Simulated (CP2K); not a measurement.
**GaBr2 (SMILES [Br][Ga][Br]): PM3**

Aim: the vertical ionisation energy of GaBr2 at PM3, from 2 runs. 

The results are computed with CP2K 2026.2.

2 further runs of the same task are left out: 2 set aside as unsound or not needed.

## 1. The structure to begin with

GaBr2: 3 atoms, total charge 0, spin state doublet. SMILES: `[Br][Ga][Br]`. The shape comes from GFN2-xTB, which is rough for such elements, and wasn't checked as a minimum.

Bond lengths: Br1–Ga2 2.416 Å, Ga2–Br3 2.417 Å. Angles: Br1–Ga2–Br3 117.1°.

## 2. The energy at PM3

File molecule.inp:

```
&FORCE_EVAL
  METHOD Quickstep
  &DFT
    MULTIPLICITY 2
    LSD T
    &QS
      METHOD PM3
      EPS_DEFAULT 1.0E-10
      &SE
        &COULOMB
          CUTOFF [angstrom] 50
          RC_RANGE [angstrom] 0
        &END COULOMB
        &EXCHANGE
          CUTOFF [angstrom] 50
          RC_RANGE [angstrom] 0
        &END EXCHANGE
      &END SE
    &END QS
    &POISSON
      PERIODIC NONE
      POISSON_SOLVER ANALYTIC
    &END POISSON
    &SCF
      SCF_GUESS ATOMIC
      EPS_SCF 1.0E-07
      MAX_SCF 150
      ADDED_MOS 8
      &DIAGONALIZATION
        ALGORITHM STANDARD
      &END DIAGONALIZATION
      &MIXING
        METHOD DIRECT_P_MIXING
        ALPHA 0.4
      &END MIXING
    &END SCF
    &PRINT
      &MOMENTS
        PERIODIC F
        REFERENCE COM
        MAX_MOMENT 1
      &END MOMENTS
      &MO ON
        ENERGIES T
        OCCUPATION_NUMBERS T
        NDIGITS 6
        &EACH
          QS_SCF 0
        &END EACH
        ADD_LAST NUMERIC
      &END MO
      &HIRSHFELD OFF
      &END HIRSHFELD
    &END PRINT
  &END DFT
  &SUBSYS
    &CELL
      ABC 18.3 19 17.6
      PERIODIC NONE
    &END CELL
    &COORD
      Br    10.310585    11.009140     9.592235
      Ga     8.296745    10.350650     8.430625
      Br     7.989415     7.990860     8.007765
    &END COORD
  &END SUBSYS
&END FORCE_EVAL

&GLOBAL
  PROJECT_NAME molecule
  RUN_TYPE ENERGY
  PRINT_LEVEL MEDIUM
&END GLOBAL
```

Launch:

```bash
OMP_NUM_THREADS=1 cp2k.psmp -i molecule.inp > molecule.out 2>&1
```

The program printed:

```text
CP2K| version string:                                       CP2K version 2026.2
[...]
 GLOBAL| Method name                                                        CP2K
[...]
 GLOBAL| Run type                                                         ENERGY
[...]
 *** WARNING in qs_environment.F:2191 :: More ADDED_MOs requested for beta ***
 *** spin than available.                                                  ***
 *** WARNING in qs_environment.F:2210 :: More added MOs requested than     ***
 *** available. The full set of unoccupied MOs will be used. Use           ***
 *** 'ADDED_MOS -1' to always use all available MOs and to get rid of this ***
[...]
                             - Atoms:                                          3
[...]
                             - Spherical basis functions:                     12
[...]
 Number of electrons:                                                          9
[...]
     1 P_Mix/Diag. 0.40E+00    0.0     0.62387582       -27.1853096081 -2.72E+01
[...]
    38 DIIS/Diag.  0.84E-07    0.0     0.00000006       -28.2644083483 -6.04E-14
  *** SCF run converged in    38 steps ***
  Core-core repulsion energy [eV]:                            388.08780013968465
  Core Hamiltonian energy [eV]:                             -1324.22061013741973
  Two-electron integral energy [eV]:                          334.03828990565296
  Electronic energy [eV]:                                   -1157.20146518459342
  Total energy [eV]:                                         -769.11366504490877
  Atomic reference energy [eV]:                               767.56294330353956
  Heat of formation [kcal/mol]:                               -35.76049572410882
[...]
 SE_DIPOLE| Moment [Debye]          3.09722460      -3.09336398       1.34018363
 SE_DIPOLE| Derivative [a.u.]       0.00000000       0.00000000       0.00000000
 ENERGY| Total FORCE_EVAL ( QS ) energy [hartree]            -28.264408348331720
[...]
```

It took 0.48 s on 1 thread of Arm Neoverse N1, shared host; peak memory 0.14 GiB.

## 3. The singlet cation

File calc.inp:

```
&GLOBAL
 PROJECT calc
 RUN_TYPE ENERGY
 PRINT_LEVEL MEDIUM
&END GLOBAL
&FORCE_EVAL
 METHOD QUICKSTEP
 &DFT
  CHARGE 1
  &QS
   METHOD PM3
   EPS_DEFAULT 1.0E-10
   &SE
    &COULOMB
     CUTOFF [angstrom] 50
     RC_RANGE [angstrom] 0
    &END COULOMB
    &EXCHANGE
     CUTOFF [angstrom] 50
     RC_RANGE [angstrom] 0
    &END EXCHANGE
   &END SE
  &END QS
  &POISSON
   PERIODIC NONE
   POISSON_SOLVER ANALYTIC
  &END POISSON
  &SCF
   SCF_GUESS ATOMIC
   EPS_SCF 1.0E-07
   MAX_SCF 150
   ADDED_MOS 4
   &DIAGONALIZATION
    ALGORITHM STANDARD
   &END DIAGONALIZATION
   &MIXING
    METHOD DIRECT_P_MIXING
    ALPHA 0.4
   &END MIXING
  &END SCF
  &PRINT
   &MOMENTS
    PERIODIC F
    REFERENCE COM
    MAX_MOMENT 1
   &END MOMENTS
   &MO ON
    ENERGIES T
    OCCUPATION_NUMBERS T
    NDIGITS 6
    &EACH
     QS_SCF 0
    &END EACH
    ADD_LAST NUMERIC
   &END MO
   &HIRSHFELD OFF
   &END HIRSHFELD
  &END PRINT
 &END DFT
 &SUBSYS
  &CELL
   ABC 18.3 19 17.6
   PERIODIC NONE
  &END CELL
  &COORD
   Br    10.310585    11.009140     9.592235
   Ga     8.296745    10.350650     8.430625
   Br     7.989415     7.990860     8.007765
  &END COORD
 &END SUBSYS
&END FORCE_EVAL
```

Launch:

```bash
OMP_NUM_THREADS=1 cp2k.psmp -i calc.inp > calc.out 2>&1
```

The program printed:

```text
CP2K| version string:                                       CP2K version 2026.2
[...]
 GLOBAL| Method name                                                        CP2K
[...]
 GLOBAL| Run type                                                         ENERGY
[...]
                             - Atoms:                                          3
[...]
                             - Spherical basis functions:                     12
[...]
 Number of electrons:                                                         16
[...]
     1 P_Mix/Diag. 0.40E+00    0.0     0.61413866       -26.6174050911 -2.66E+01
[...]
    40 DIIS/Diag.  0.53E-07    0.0     0.00000009       -27.8456659773 -2.84E-14
  *** SCF run converged in    40 steps ***
  Core-core repulsion energy [eV]:                            388.08780013968465
  Core Hamiltonian energy [eV]:                             -1264.42104214986466
  Two-electron integral energy [eV]:                          237.22827271821163
  Electronic energy [eV]:                                   -1145.80690579075895
  Total energy [eV]:                                         -757.71910565107430
  Atomic reference energy [eV]:                               767.56294330353956
  Heat of formation [kcal/mol]:                               227.00430701963066
[...]
 SE_DIPOLE| Moment [Debye]          2.84926128      -2.83248047       1.23432677
 SE_DIPOLE| Derivative [a.u.]       0.00000000       0.00000000       0.00000000
 ENERGY| Total FORCE_EVAL ( QS ) energy [hartree]            -27.845665977348297
[...]
```

Wall time 0.42 s (1 thread of Arm Neoverse N1, shared host); peak memory 0.14 GiB.

## 4. Summary of results

Level: PM3.

```
                                          quantity           value
                       doublet GaBr2: total energy    -28.26441 Eh
                      doublet GaBr2: dipole moment          4.58 D
 doublet GaBr2: HOMO energy (highest over α and β)       -11.48 eV
  doublet GaBr2: LUMO energy (lowest over α and β)        -5.48 eV
                  doublet GaBr2: heat of formation  -35.8 kcal/mol
                      singlet cation: total energy    -27.84567 Eh
                       singlet cation: HOMO energy       -16.33 eV
                       singlet cation: LUMO energy       -11.00 eV
                     singlet cation: HOMO–LUMO gap         5.33 eV
                 singlet cation: heat of formation  227.0 kcal/mol
vertical ionisation energy (to the singlet cation)       11.395 eV
```

In words: The vertical ionisation energy comes to 11.39 eV (263 kcal/mol). Only the singlet of the ionised species was computed; a triplet could lie lower.
